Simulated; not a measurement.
**In2PN (ordered alloy on zincblende lattice): optics inputs, tried as typed**

Aim: run 1 optics input for In2PN (ordered alloy on zincblende lattice) as typed, and read from each log whether it ends well.

Program: an electronic-structure code. Level of theory: plane waves, PAW; settings as the input shows. These are calculated values, not measurements.

## 1. The starting structure

The structure is tetragonal, space group P-4m2 (No. 115). The conventional cell has a = 3.862 Å, b = 3.862 Å, c = 5.427 Å, α = 90.00°, β = 90.00°, γ = 90.00°. N (site symmetry -4m2) is surrounded by 4 In at 2.24 Å. In (site symmetry 2mm) has 2 N at 2.24 Å and 2 P at 2.50 Å in its first shell of neighbours. Around P (site symmetry -4m2) lie 4 In at 2.50 Å.

Coordinates:

```xyz
4
Lattice="3.8622 0.0000 0.0000 0.0000 3.8622 0.0000 0.0000 0.0000 5.4271" Properties=species:S:1:pos:R:3 pbc="T T T"
N     0.0000    0.0000    0.0000
In    0.0000    1.9311    4.2969
P     1.9311    1.9311    2.7135
In    1.9311    0.0000    1.1302
```

Cell and atoms come from an earlier r2SCAN relaxation. No run includes spin-orbit coupling, which matters for In.

For scale, an earlier run with the standard settings (PBE, 6×6×4, gaussian width 0.1 eV, scissors 0 eV) gave tallest peak of ε₂: 12.8 at 4.00 eV.

## 2. Input 1

Input file input.yaml:

```yaml
crystal:
  lattice:
    - [3.8621736918, 0.0, 0.0]
    - [0.0, 3.8621736918, 0.0]
    - [0.0, 0.0, 5.4270904366]
  atoms:
    - { symbol: "N", position: [0.0, 0.0, 0.0] }
    - { symbol: In, position: [0.0, 0.5, 0.7917517669] }
    - { symbol: P, position: [0.5, 0.5, 0.5] }
    - { symbol: In, position: [0.5, 0.0, 0.2082482331] }
kpoints:
  mp_grid: { grid: [6, 6, 4] }
hamiltonian:
  xc: pbesol
scf:
  occupations: { method: fermi_dirac, width: 0.02 }
output:
  optics:
    e_range: [12, 0]
    de: 0.2
    sigma: 0.25
    scissors: 0
    scheme: fermi_dirac
    drude_damping: 0.05
    bands: auto
```

On the command line:

```
dft run input.yaml --threads 4 --pin off --max-ram 3686MiB --backend cpu --events-out ev --progress --plain --runs-dir out
```

The program printed:

```text
Error: invalid value for `output.optics.e_range`: [12, 0] eV must be finite with min < max
```

Run time: 0.15 s. Hardware: 4 threads of Arm Neoverse N1, shared host; peak memory 0.088 GiB.

Diagnosis: Refused before any calculation. The photon range runs backwards. Fix: put the lower energy first.

## 3. Summary

```tsv
input	settings	ended	fault	time
1	PBEsol, 6×6×4, fermi-dirac width 0.25 eV, scissors 0 eV	refused	the photon range runs backwards	0.15 s
```

In words: 1 refused. No run passed without a fault or warning, so no result is quoted.
